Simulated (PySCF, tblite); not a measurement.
**C5H11AsO: geometry, infrared bands and NMR shifts**

Wanted: the infrared bands and NMR shifts of C5H11AsO (`CC[As](C)CC=O`), by calculation.

Programs: tblite 0.8.0 and PySCF 2.14.0, with density-fitted response routines of our own. Each step states its level of theory. These are calculated values for one molecule in the gas phase, unless marked as measured. Atoms are numbered from 0 throughout.

## 1. The starting structure

18 atoms, charge 0, multiplicity 1; geometry from: force field or distance geometry start.

Bonds of the start (Å): C0–C1 1.53, C1–As2 1.93, As2–C3 1.93, As2–C4 1.94, C4–C5 1.49, C5–O6 1.20, C0–H7 1.13, C0–H8 1.11, C0–H9 1.10, C1–H10 1.11, C1–H11 1.10, C3–H12 1.10, C3–H13 1.12, C3–H14 1.13, C4–H15 1.12, C4–H16 1.10, C5–H17 1.06.

## 2. Optimising the geometry with GFN2-xTB

What the job is given:

```
{"job": {"kind": "relax", "xc": "GFN2-xTB", "basis": "xTB"}, "charge": 0, "multiplicity": 1}
C     -1.438400    -1.929000    -0.016900
C     -0.716600    -0.988800    -0.987300
As    -0.052100     0.484200     0.070600
C     -1.221500     2.014600     0.249900
C      1.849700     0.845500    -0.025100
C      2.494200    -0.220100     0.796200
O      3.151400    -1.031000     0.212300
H     -2.106900    -1.269500     0.604500
H     -0.729800    -2.416400     0.687500
H     -2.047300    -2.690100    -0.535000
H     -1.499800    -0.600300    -1.678800
H      0.043500    -1.555800    -1.538800
H     -1.836800     2.214100    -0.645000
H     -0.697600     2.936800     0.599800
H     -1.976200     1.791700     1.053900
H      2.252600     0.789000    -1.067700
H      2.176500     1.826100     0.361200
H      2.346400    -0.194700     1.847000
```

On the command line:

```
$ OMP_NUM_THREADS=1 python probes_run.py task.json out
```

One launch serves the whole session: the jobs run in the order shown.

**Question.** This job is followed by: GFN2-xTB harmonic vibrations, gas phase; GIAO PBE0/pcSseg-1 NMR shielding, non-relativistic, gas phase. What will the session give for the following? strongest single infrared mode (GFN2-xTB); zero-point energy (GFN2-xTB); ¹³C shifts against TMS (PBE0/pcSseg-1); ¹H shifts against TMS (PBE0/pcSseg-1, means over atoms taken as alike); ⁷⁵As shifts against AsH3 (PBE0/pcSseg-1); ¹⁷O shifts against H2O (PBE0/pcSseg-1).

**Answer**, as computed:

| quantity | value |
| --- | --- |
| strongest single infrared mode (GFN2-xTB) | 1749 cm⁻¹, 380 km/mol |
| zero-point energy (GFN2-xTB) | 91.0 kcal/mol |
| ¹³C shifts against TMS (PBE0/pcSseg-1) | 202.3, 51.4, 29.0, 15.2, 12.4 ppm |
| ¹H shifts against TMS (PBE0/pcSseg-1, means over atoms taken as alike) | 10.04, 2.55, 1.59, 1.21, 1.14 ppm |
| ⁷⁵As shifts against AsH3 (PBE0/pcSseg-1) | 584 ppm |
| ¹⁷O shifts against H2O (PBE0/pcSseg-1) | 686.4 ppm |

The optimisation took 144 steps and gained 2.155 eV; among the close pairs (by a distance rule), As2–C4 changed most, from 1.938 to 2.020 Å. No mode is imaginary among the 48: a minimum at this level. The strongest single mode, at 1749 cm⁻¹, moves mainly C5 and O6. GFN2-xTB is a fitted tight-binding method: band positions and strengths are rough. Its intensities can rank the bands wrongly. C5 (aldehyde carbonyl carbon) lies farthest downfield among carbon, at 202.3 ppm; low-lying n→π* states of the double bond to the heteroatom give a large paramagnetic term (-263 ppm). H17 (hydrogen on an aldehyde carbonyl carbon) lies farthest downfield among hydrogen, at 10.04 ppm; the formyl region, downfield of aromatic protons. At PBE0/pcSseg-1: The widest tensor belongs to O6: span 1307 ppm, with a paramagnetic part of -751 ppm. Spin-orbit coupling is left out, which matters for shieldings and couplings at and beside the heavy atoms.

Wall-clock times with 18 atoms in the input: PBE0/pcSseg-1 NMR shielding in PySCF, 96 s, on one thread of Intel Xeon at 2.5 GHz. The hosts were shared with other jobs.
